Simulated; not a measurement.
**NbZn2: what a guessed cell relaxes into**

The task: take a trial cell of NbZn2 to zero force and stress.

Computed with an electronic-structure code (DFT PBE, scalar-relativistic, plane waves, PAW, unless a step's input says otherwise).

1 further run of the same task is left out (it didn't finish).

### 1 Starting point

The structure is cubic, space group Fm-3m (No. 225). The conventional cell has a = 5.715 Å, b = 5.715 Å, c = 5.715 Å, α = 90.00°, β = 90.00°, γ = 90.00°. Nb (site symmetry m-3m) has 8 Zn at 2.47 Å as nearest neighbours. Zn (site symmetry -43m) has 4 Nb at 2.47 Å as nearest neighbours.

Structure file:

```
CELL_PARAMETERS angstrom
0.00000 2.85733 2.85733
2.85733 0.00000 2.85733
2.85733 2.85733 0.00000
ATOMIC_POSITIONS crystal
Nb 0.00000 0.00000 0.00000
Zn 0.25000 0.25000 0.25000
Zn 0.75000 0.75000 0.75000
```

Recipe of the guess: species swapped into a database cell of Rb2S (Fm-3m, No. 225), with Zn on the Rb sites and Nb on the S sites. Its size is a rough estimate.

### 2 The guess as it stands, on a coarse mesh

Contents of input.yaml:

```yaml
crystal:
  lattice:
    - [0.0, 2.85733387, 2.85733387]
    - [2.85733387, 0.0, 2.85733387]
    - [2.85733387, 2.85733387, 0.0]
  atoms:
    - { symbol: Nb, position: [0.0, 0.0, 0.0] }
    - { symbol: Zn, position: [0.25, 0.25, 0.25] }
    - { symbol: Zn, position: [0.75, 0.75, 0.75] }
basis:
  ecutwfc: 420
kpoints:
  mp_grid: { grid: [6, 6, 6] }
hamiltonian:
  xc: pbe
scf:
  occupations: { method: gaussian, width: 0.1 }
  lower_state_search: "off"
output:
  forces: true
  stress: true
  eigenvalues: true
```

On the command line:

```
$ dft run input.yaml --threads 1 --pin off --max-ram 2048MiB --backend cpu --events-out ev --progress --plain --runs-dir out
```

What it wrote (excerpt; [...] marks lines left out):

```text
[...]
SCF converged after 7 iterations
Free energy (F): -11187.602000 eV
[...]
E sigma→0 (E₀):  -11187.596236 eV
Entropy (-TS):   -0.011528 eV (-3.843 meV/atom)
Fermi energy:    13.943785 eV
[...]
--- Forces (eV/Å), atoms counted from 1 ---
  atom   1  Nb    -0.00000000     0.00000000    -0.00000000
  atom   2  Zn     0.00000000     0.00000000     0.00000000
  atom   3  Zn    -0.00000000    -0.00000000     0.00000000
[...]
--- Stress (GPa, compression-positive) ---
       29.025058       0.000000       0.000000
        0.000000      29.025058      -0.000000
        0.000000       0.000000      29.025058
  P = ⅓ Tr σ = 29.0251 GPa (290.251 kbar)
--- Band table (eV; the first three rows and the last of 16) ---
  k-point 0: bands = ["-40.9618", "-17.1567", "-17.1567", "-17.1567", "5.0387", "5.7838", "5.7838", "6.2582", "6.2582", "6.2582", "6.5774", "6.5774", "6.5774", "6.9910", "6.9910", "11.6191", "11.6191", "11.6191", "14.7420", "14.7420", "18.0632", "21.8116", "21.8116"]
[...]
```

It took 1.9 s on 1 thread of Arm Neoverse V1, shared host; peak memory 0.3 GiB.

The probe gives pressure 29.0 GPa, largest force 0.00 eV/Å, gap on this mesh none (metal). A guess like this is first relaxed loosely on the coarse mesh.

### 3 A loose first relaxation

Edit input.yaml of step 2 so:

```diff
@@ -22 +22,6 @@
   eigenvalues: true
+relax:
+  adjacent_minimum: "off"
+  f_tol: 0.04
+  max_steps: 70
+  cell: { stress_tol: 0.4 }
```

On the command line:

```
$ dft run input.yaml --threads 1 --pin off --max-ram 2048MiB --backend cpu --events-out ev --progress --plain --runs-dir out
```

What it wrote:

```text
Warning: RAYON_NUM_THREADS=1 ignored (pool sized by the plan → 1); use --threads N
Engine: dft, aarch64-unknown-linux-gnu
Pseudopotentials: kind: paw
Pseudopotential: Nb, paw, valence charge 13, recommended cutoff 420 eV (normal), Nb.paw
Pseudopotential: Zn, paw, valence charge 12, recommended cutoff 420 eV (normal), Zn.paw
Functional definition: PBE
  parameter kappa = 0.804
  parameter beta = 0.06672455060314922
  exchange = pbe_x(kappa = kappa, mu = beta*pi^2/3)
  correlation = pbe_c(beta = beta)
Crystal: 3 atoms, lattice volume = 46.657 Å³
Basis set: ecut = 420 eV, 941 PW (Γ), exchange–correlation on 60×60×60 points (8 copies of the dense FFT grid, shifted against one another)
Bands: 23, of which v1, the nominal top of the filled ones, is band 19 counted from 1 (18 counted from 0)
Symmetry: 48 space group operations
Space group: Fm-3m (ITA 225), of the structure as read, at distance tolerance 3.6e-5 Å
k-points: 16 of 216
Non-local potential: Nb, projectors of the file, l = 0: 3, l = 1: 2, l = 2: 2, l = 3: 1
Non-local potential: Zn, projectors of the file, l = 0: 2, l = 1: 2, l = 2: 3, l = 3: 1
PAW form: soft (Blöchl's): semilocal exchange-correlation on the pseudo side does not see the compensation charge
PAW one-centre angular grid: Nb, 590 points (default); XC on 64 Gauss nodes
PAW one-centre angular grid: Zn, 590 points (default); XC on 64 Gauss nodes
Initial density: superposition of atomic densities (neutral atoms: chi_scale 0, normalization atom), corrected by the library's trained network
Initial wavefunctions: pseudopotential atomic-orbital guess
Functional: x = pbe(κ = 0.804, μ = 0.2195149727645171), c = pbe(β = 0.06672455060314922)
SCF iter   1: F=—  HF=-11187.602076 eV  |F-HF|=—  |Δ(HF+E_count)|=         —  Δρ=2.12e-3  dr2=1.42e-3  ethr=1.77e-3  ⟨swp⟩=5.3  Hψ=1741  notcnv=0
preconditioner: auto → Kerker (q_TF=auto, 2.625 Å⁻¹)  [metal: Δε(μ)=0.023 eV  Ē_g=12.967 eV  σ=0.100 eV  W_gap=0.13  n_scr=14 (ndim 8)  ℏωp=32.2 eV  f_vac=0.003  D(μ)=2.31/eV (n_scr^D=14)]
SCF iter   2: F=—  HF=-11187.601984 eV  |F-HF|=—  |Δ(HF+E_count)|=   9.19e-5  Δρ=7.72e-4  dr2=1.26e-4  ethr=3.84e-6  ⟨swp⟩=3.0  Hψ=796  notcnv=0
SCF iter   3: F=—  HF=-11187.602016 eV  |F-HF|=—  |Δ(HF+E_count)|=   3.20e-5  Δρ=7.12e-4  dr2=1.27e-4  ethr=3.41e-7  ⟨swp⟩=2.1  Hψ=559  notcnv=0
SCF iter   4: F=—  HF=-11187.601996 eV  |F-HF|=—  |Δ(HF+E_count)|=   1.96e-5  Δρ=1.55e-4  dr2=1.19e-5  ethr=3.41e-7  ⟨swp⟩=2.1  Hψ=542  notcnv=0
SCF iter   5: F=—  HF=-11187.601998 eV  |F-HF|=—  |Δ(HF+E_count)|=   2.37e-6  Δρ=8.43e-5  dr2=4.95e-6  ethr=3.23e-8  ⟨swp⟩=2.1  Hψ=528  notcnv=0
SCF iter   6: F=—  HF=-11187.601999 eV  |F-HF|=—  |Δ(HF+E_count)|=   9.87e-7  Δρ=2.52e-5  dr2=5.12e-7  ethr=1.34e-8  ⟨swp⟩=2.9  Hψ=611  notcnv=0
SCF iter   7: F=-11187.602000 eV  HF=-11187.602000 eV  |F-HF|=1.33e-8  |Δ(HF+E_count)|=   2.26e-7  Δρ=1.01e-5  dr2=4.78e-8  ethr=2.70e-10  ⟨swp⟩=4.4  Hψ=1643  notcnv=0
SCF 1 converged in 7 iterations: F = -11187.602000 eV  dr2 = 4.78e-8
relax step   1: F+E_penalty+E_count = -11187.60199961 eV  Δ(F+E_penalty+E_count) = +0.000e0 eV  max|allowed force component| = 1.542e-17 eV/Å  Δτ_max = 0.0000 Å  P = +29.025 GPa  Ω = 46.657 Å³  (7 SCF iters, dr2 threshold 1.00e-7 eV, accepted)
Crystal: 3 atoms, lattice volume = 53.818 Å³
Basis set: ecut = 420 eV, 1067 PW (Γ), exchange–correlation on 60×60×60 points (8 copies of the dense FFT grid, shifted against one another)
Initial density: handed on by an earlier stage of this run
Initial wavefunctions: those handed on with the density
iter 1 solved again at ethr=3.53e-4 eV; its pass at ethr=3.10e-3 eV (dr2=1.31e-1 eV) is discarded
SCF iter   1: F=—  HF=-11188.373056 eV  |F-HF|=—  |Δ(HF+E_count)|=         —  Δρ=1.84e-2  dr2=1.33e-1  ethr=3.53e-4  ⟨swp⟩=1.0  Hψ=2290  notcnv=0
preconditioner: auto → LDOS  [insulator: Δε(μ)=0.125 eV  Ē_g=8.241 eV  σ=0.100 eV  W_gap=0.61  n_scr=14 (ndim 8)  ℏωp=27.3 eV  f_vac=0.015  D(μ)=1.72/eV (n_scr^D=14)  ε∞_Penn≈11.9  β→1.0]
SCF iter   2: F=—  HF=-11188.414565 eV  |F-HF|=—  |Δ(HF+E_count)|=   4.15e-2  Δρ=2.56e-2  dr2=1.97e-1  ethr=3.53e-4  ⟨swp⟩=3.9  Hψ=902  notcnv=0
SCF iter   3: F=—  HF=-11188.339290 eV  |F-HF|=—  |Δ(HF+E_count)|=   7.53e-2  Δρ=5.70e-3  dr2=8.75e-3  ethr=3.53e-4  ⟨swp⟩=2.0  Hψ=790  notcnv=0  defer=6
SCF iter   4: F=—  HF=-11188.335957 eV  |F-HF|=—  |Δ(HF+E_count)|=   3.33e-3  Δρ=4.42e-4  dr2=4.61e-5  ethr=2.36e-5  ⟨swp⟩=2.0  Hψ=537  notcnv=0  defer=6
SCF iter   5: F=—  HF=-11188.336011 eV  |F-HF|=—  |Δ(HF+E_count)|=   5.48e-5  Δρ=1.18e-4  dr2=6.16e-6  ethr=1.25e-7  ⟨swp⟩=2.0  Hψ=641  notcnv=0  defer=6
SCF iter   6: F=—  HF=-11188.336010 eV  |F-HF|=—  |Δ(HF+E_count)|=   1.61e-6  Δρ=2.73e-5  dr2=4.28e-7  ethr=1.67e-8  ⟨swp⟩=2.4  Hψ=634  notcnv=0  defer=6
SCF iter   7: F=-11188.336010 eV  HF=-11188.336010 eV  |F-HF|=1.77e-9  |Δ(HF+E_count)|=   7.50e-8  Δρ=3.67e-6  dr2=5.30e-9  ethr=8.11e-10  ⟨swp⟩=7.1  Hψ=1658  notcnv=0
SCF 2 converged in 7 iterations: F = -11188.336010 eV  dr2 = 5.30e-9
relax step   2: F+E_penalty+E_count = -11188.33600979 eV  Δ(F+E_penalty+E_count) = -7.340e-1 eV  max|allowed force component| = 5.397e-17 eV/Å  Δτ_max = 0.0000 Å  P = +6.613 GPa  Ω = 53.818 Å³  energy of the carried Pulay correction = -4.186e-3 eV  (7 SCF iters, dr2 threshold 3.00e-7 eV, accepted)
Crystal: 3 atoms, lattice volume = 56.367 Å³
iter 1 solved again at ethr=2.67e-5 eV; its pass at ethr=3.10e-3 eV (dr2=9.89e-3 eV) is discarded
SCF iter   1: F=—  HF=-11188.402087 eV  |F-HF|=—  |Δ(HF+E_count)|=         —  Δρ=5.32e-3  dr2=1.03e-2  ethr=2.67e-5  ⟨swp⟩=1.2  Hψ=2281  notcnv=0
preconditioner: auto → LDOS  [insulator: Δε(μ)=0.138 eV  Ē_g=7.802 eV  σ=0.100 eV  W_gap=0.65  n_scr=14 (ndim 8)  ℏωp=26.6 eV  f_vac=0.014  D(μ)=1.72/eV (n_scr^D=14)  ε∞_Penn≈12.7  β→1.0]
SCF iter   2: F=—  HF=-11188.406040 eV  |F-HF|=—  |Δ(HF+E_count)|=   3.95e-3  Δρ=7.26e-3  dr2=1.64e-2  ethr=2.67e-5  ⟨swp⟩=3.1  Hψ=821  notcnv=0  recentre
SCF iter   3: F=—  HF=-11188.399529 eV  |F-HF|=—  |Δ(HF+E_count)|=   6.51e-3  Δρ=1.75e-3  dr2=1.09e-3  ethr=2.67e-5  ⟨swp⟩=2.1  Hψ=738  notcnv=0  defer=1
SCF iter   4: F=—  HF=-11188.399194 eV  |F-HF|=—  |Δ(HF+E_count)|=   3.35e-4  Δρ=1.10e-4  dr2=2.90e-6  ethr=2.96e-6  ⟨swp⟩=2.0  Hψ=524  notcnv=0  defer=1
SCF iter   5: F=—  HF=-11188.399202 eV  |F-HF|=—  |Δ(HF+E_count)|=   7.55e-6  Δρ=2.95e-5  dr2=7.28e-7  ethr=8.11e-10  ⟨swp⟩=8.4  Hψ=1980  notcnv=0
SCF iter   6: F=-11188.399201 eV  HF=-11188.399201 eV  |F-HF|=1.08e-7  |Δ(HF+E_count)|=   1.45e-7  Δρ=1.26e-5  dr2=1.27e-7  ethr=8.11e-10  ⟨swp⟩=4.2  Hψ=1254  notcnv=0
SCF 3 converged in 6 iterations: F = -11188.399201 eV  dr2 = 1.27e-7
relax step   3: F+E_penalty+E_count = -11188.39920131 eV  Δ(F+E_penalty+E_count) = -6.319e-2 eV  max|allowed force component| = 8.943e-17 eV/Å  Δτ_max = 0.0000 Å  P = +1.692 GPa  Ω = 56.367 Å³  energy of the carried Pulay correction = -5.537e-3 eV  (6 SCF iters, dr2 threshold 3.00e-7 eV, accepted)
Crystal: 3 atoms, lattice volume = 57.444 Å³
Basis set: ecut = 420 eV, 1139 PW (Γ), exchange–correlation on 60×60×60 points (8 copies of the dense FFT grid, shifted against one another)
iter 1 solved again at ethr=3.92e-6 eV; its pass at ethr=3.10e-3 eV (dr2=1.45e-3 eV) is discarded
SCF iter   1: F=—  HF=-11188.404431 eV  |F-HF|=—  |Δ(HF+E_count)|=         —  Δρ=2.06e-3  dr2=1.51e-3  ethr=3.92e-6  ⟨swp⟩=1.1  Hψ=1973  notcnv=0
preconditioner: auto → LDOS  [insulator: Δε(μ)=0.138 eV  Ē_g=7.670 eV  σ=0.100 eV  W_gap=0.66  n_scr=14 (ndim 8)  ℏωp=26.4 eV  f_vac=0.014  D(μ)=1.72/eV (n_scr^D=14)  ε∞_Penn≈12.8  β→1.0]
SCF iter   2: F=—  HF=-11188.404998 eV  |F-HF|=—  |Δ(HF+E_count)|=   5.66e-4  Δρ=2.73e-3  dr2=2.37e-3  ethr=3.92e-6  ⟨swp⟩=3.1  Hψ=770  notcnv=0
SCF iter   3: F=—  HF=-11188.404023 eV  |F-HF|=—  |Δ(HF+E_count)|=   9.74e-4  Δρ=4.18e-4  dr2=5.11e-5  ethr=3.92e-6  ⟨swp⟩=2.1  Hψ=550  notcnv=0
SCF iter   4: F=—  HF=-11188.404012 eV  |F-HF|=—  |Δ(HF+E_count)|=   1.12e-5  Δρ=3.72e-5  dr2=3.02e-7  ethr=1.38e-7  ⟨swp⟩=2.0  Hψ=594  notcnv=0
SCF iter   5: F=-11188.404013 eV  HF=-11188.404013 eV  |F-HF|=1.51e-8  |Δ(HF+E_count)|=   6.41e-7  Δρ=7.13e-6  dr2=2.29e-8  ethr=8.11e-10  ⟨swp⟩=5.9  Hψ=1758  notcnv=0
SCF 4 converged in 5 iterations: F = -11188.404013 eV  dr2 = 2.29e-8
relax step   4: F+E_penalty+E_count = -11188.40401284 eV  Δ(F+E_penalty+E_count) = -4.812e-3 eV  max|allowed force component| = 7.247e-17 eV/Å  Δτ_max = 0.0000 Å  P = -0.069 GPa  Ω = 57.444 Å³  energy of the carried Pulay correction = -6.088e-3 eV  (5 SCF iters, dr2 threshold 3.00e-7 eV, accepted)
Initial wavefunctions: pseudopotential atomic-orbital guess (no wavefunctions were taken with the density)
iter 1 solved again at ethr=2.06e-7 eV; its pass at ethr=3.10e-3 eV (dr2=7.61e-5 eV) is discarded
SCF iter   1: F=—  HF=-11188.403850 eV  |F-HF|=—  |Δ(HF+E_count)|=         —  Δρ=1.48e-3  dr2=3.81e-5  ethr=2.06e-7  ⟨swp⟩=2.4  Hψ=2584  notcnv=0
preconditioner: auto → LDOS  [insulator: Δε(μ)=0.138 eV  Ē_g=7.641 eV  σ=0.100 eV  W_gap=0.66  n_scr=14 (ndim 8)  ℏωp=26.4 eV  f_vac=0.014  D(μ)=1.73/eV (n_scr^D=14)  ε∞_Penn≈12.9  β→1.0]
SCF iter   2: F=—  HF=-11188.412468 eV  |F-HF|=—  |Δ(HF+E_count)|=   8.62e-3  Δρ=2.13e-4  dr2=2.15e-5  ethr=1.03e-7  ⟨swp⟩=2.3  Hψ=604  notcnv=0
SCF iter   3: F=—  HF=-11188.412450 eV  |F-HF|=—  |Δ(HF+E_count)|=   1.75e-5  Δρ=1.83e-4  dr2=9.74e-6  ethr=5.82e-8  ⟨swp⟩=2.0  Hψ=597  notcnv=0
SCF iter   4: F=—  HF=-11188.412459 eV  |F-HF|=—  |Δ(HF+E_count)|=   8.76e-6  Δρ=4.43e-5  dr2=5.54e-7  ethr=2.63e-8  ⟨swp⟩=2.0  Hψ=530  notcnv=0
SCF iter   5: F=—  HF=-11188.412461 eV  |F-HF|=—  |Δ(HF+E_count)|=   1.88e-6  Δρ=1.01e-5  dr2=4.15e-8  ethr=1.50e-9  ⟨swp⟩=2.0  Hψ=549  notcnv=0
SCF iter   6: F=-11188.412461 eV  HF=-11188.412461 eV  |F-HF|=3.55e-10  |Δ(HF+E_count)|=   4.73e-8  Δρ=1.80e-6  dr2=9.16e-10  ethr=5.19e-12  ⟨swp⟩=3.8  Hψ=1670  notcnv=0
SCF 5 converged in 6 iterations: F = -11188.412461 eV  dr2 = 9.16e-10
relax step   5: F+E_penalty+E_count = -11188.41246105 eV  Δ(F+E_penalty+E_count) = -8.448e-3 eV  max|allowed force component| = 6.630e-17 eV/Å  Δτ_max = 0.0000 Å  P = +0.077 GPa  Ω = 57.444 Å³  stress off target by 7.67e-2 GPa  SCF on the basis re-selected at this cell (its energy is not comparable with the rows above)  (6 SCF iters)
basis re-selected at this cell: Δ(F+E_penalty+E_count) = -8.448e-3 eV, ΔP = +0.145 GPa vs the last step (what re-selecting the basis moved, of the pressure what is left beyond the Pulay correction that the steps carried, after the strain that the cell walked since its last selection, with what the two solves' SCF thresholds leave and, on support functions, any second-order correction that the steps lacked; it is no measure of the basis error at this ecutwfc). This SCF's stress stands 7.67e-2 GPa from its target on what of the cell is left free (relax.cell.stress_tol is 4.00e-1 GPa) and its largest allowed force component is 6.63e-17 eV/Å (relax.f_tol is 4.00e-2 eV/Å): within both
SCF converged after 6 iterations
Free energy (F): -11188.412461 eV
Harris-Foulkes:  -11188.412461 eV  (|F-HF|=3.55e-10)
Internal energy: -11188.403828 eV  (E = F + TS)
E sigma→0 (E₀):  -11188.408145 eV
Entropy (-TS):   -0.008633 eV (-2.878 meV/atom)
Fermi energy:    10.590776 eV
--- Per-component energies (eV) ---
  E_band       = -68.882102
  E_kinetic    = 654.036844
  E_local      = -4321.632721  (includes V_loc(G=0)·N_el)
  E_nonlocal   = 1336.885713
  E_hartree    = 1729.729444
  E_xc         = -449.968018
  E_vxc        = -316.656860  (∫ρ·V_xc dr)
  E_paw        = -6717.312156  (= ΣΔE_a)
  E_vpaw       = -880.971512  (= ΣTr[D̂ρ^β])
  E_aug_tail   = -0.000668  (compensation charges beyond the density's cutoff)
  E_ewald      = -3420.142266
  E_smearing   = -0.008633  (= −TS)
  E_closure    = -0.000000  (closes the sum)
  Σ components = -11188.412461   (vs F -11188.412461, Δ=0.00e0)
--- Forces (eV/Å), atoms counted from 1 ---
  atom   1  Nb    -0.00000000    -0.00000000     0.00000000
  atom   2  Zn     0.00000000     0.00000000     0.00000000
  atom   3  Zn    -0.00000000    -0.00000000    -0.00000000
  max |Σ_I F_I| component: 9.25e-18 eV/Å
--- Stress (GPa, compression-positive) ---
        0.076655      -0.000000      -0.000000
       -0.000000       0.076655      -0.000000
       -0.000000      -0.000000       0.076655
  P = ⅓ Tr σ = 0.0767 GPa (0.767 kbar)
--- Band table (eV; the first three rows and the last of 16) ---
  k-point 0: bands = ["-44.5500", "-20.6428", "-20.6428", "-20.6428", "2.8147", "3.2444", "3.2444", "3.4911", "3.4911", "3.4911", "3.7489", "3.7489", "3.7489", "4.0181", "4.0181", "8.8307", "8.8307", "8.8307", "11.2474", "11.2474", "13.4506", "18.0255", "18.0255"]
  k-point 1: bands = ["-44.5497", "-20.6494", "-20.6437", "-20.6437", "3.1599", "3.2941", "3.2941", "3.4740", "3.5032", "3.5032", "3.7321", "3.7321", "3.7836", "3.9591", "3.9591", "8.2021", "9.0464", "9.0464", "11.1026", "11.1026", "14.2485", "15.6405", "17.1980"]
  k-point 2: bands = ["-44.5490", "-20.6626", "-20.6455", "-20.6455", "3.4292", "3.4292", "3.4526", "3.5300", "3.5300", "3.6418", "3.6921", "3.6921", "3.8156", "3.8156", "4.2990", "7.1484", "9.3962", "9.3962", "11.1163", "11.1163", "12.5926", "15.3532", "15.3719"]
  k-point 15: bands = ["-44.5483", "-20.6651", "-20.6561", "-20.6517", "3.3541", "3.3680", "3.3879", "3.5648", "3.5857", "3.5980", "3.6609", "3.6632", "3.7774", "3.8930", "6.9463", "7.1231", "7.8065", "9.3931", "11.1928", "11.3012", "11.3371", "11.6574", "13.1338"]
--- Relaxed structure (4 steps of the walk, 4 accepted, 1 SCFs on fresh bases) ---
  F+E_penalty+E_count = -11188.41246105 eV   max|allowed force component| = 6.630e-17 eV/Å   (the final SCF, on the basis selected at the relaxed cell)
  cell:  # Å, volume = 57.4438 Å³
    - [-1.910764516464471e-33, 3.062463609789338, 3.062463609789338]
    - [3.062463609789338, 1.7833802527997044e-34, 3.062463609789338]
    - [3.062463609789338, 3.062463609789338, 8.662132455922502e-34]
  atoms:
    - { symbol: Nb, position: [2.6696753418804187e-33, -2.628835651588656e-33, -8.11761981529958e-34] }
    - { symbol: Zn, position: [0.25, 0.25, 0.25] }
    - { symbol: Zn, position: [0.75, 0.75, 0.75] }
```

Wall time 7.1 s (1 thread of Arm Neoverse V1, shared host); peak memory 0.33 GiB.

Relaxation path:

| step | E - E(step 1) (eV/cell) | largest force component (eV/Å) | pressure (GPa) | volume (Å³) |
| --- | --- | --- | --- | --- |
| 1 | 0.0000 | 0.0000 | 29.03 | 46.66 |
| 2 | -0.7340 | 0.0000 | 6.61 | 53.82 |
| 3 | -0.7972 | 0.0000 | 1.69 | 56.37 |
| 4 | -0.8020 | 0.0000 | -0.07 | 57.44 |
| 5 | -0.8105 | 0.0000 | 0.08 | 57.44 |

Step 1 is the start. Step 5 repeats the geometry before it on a plane-wave basis chosen anew for that cell, so its energy need not be comparable with the rows above.

Lengths and angles in the start's conventional setting:

|  | before | after | change |
| --- | --- | --- | --- |
| a (Å) | 5.715 | 6.125 | +7.2 % |
| b (Å) | 5.715 | 6.125 | +7.2 % |
| c (Å) | 5.715 | 6.125 | +7.2 % |
| volume (Å³/atom) | 15.55 | 19.15 | +23.1 % |
| shortest distance (Å) | 2.475 | 2.652 | +7.2 % |
| space group (0.01 Å) | Fm-3m | Fm-3m | same |

Forces and stress were held to the start's 48 operations: a distortion of lower symmetry was not tested.

(Continued in part 2 of 2.)
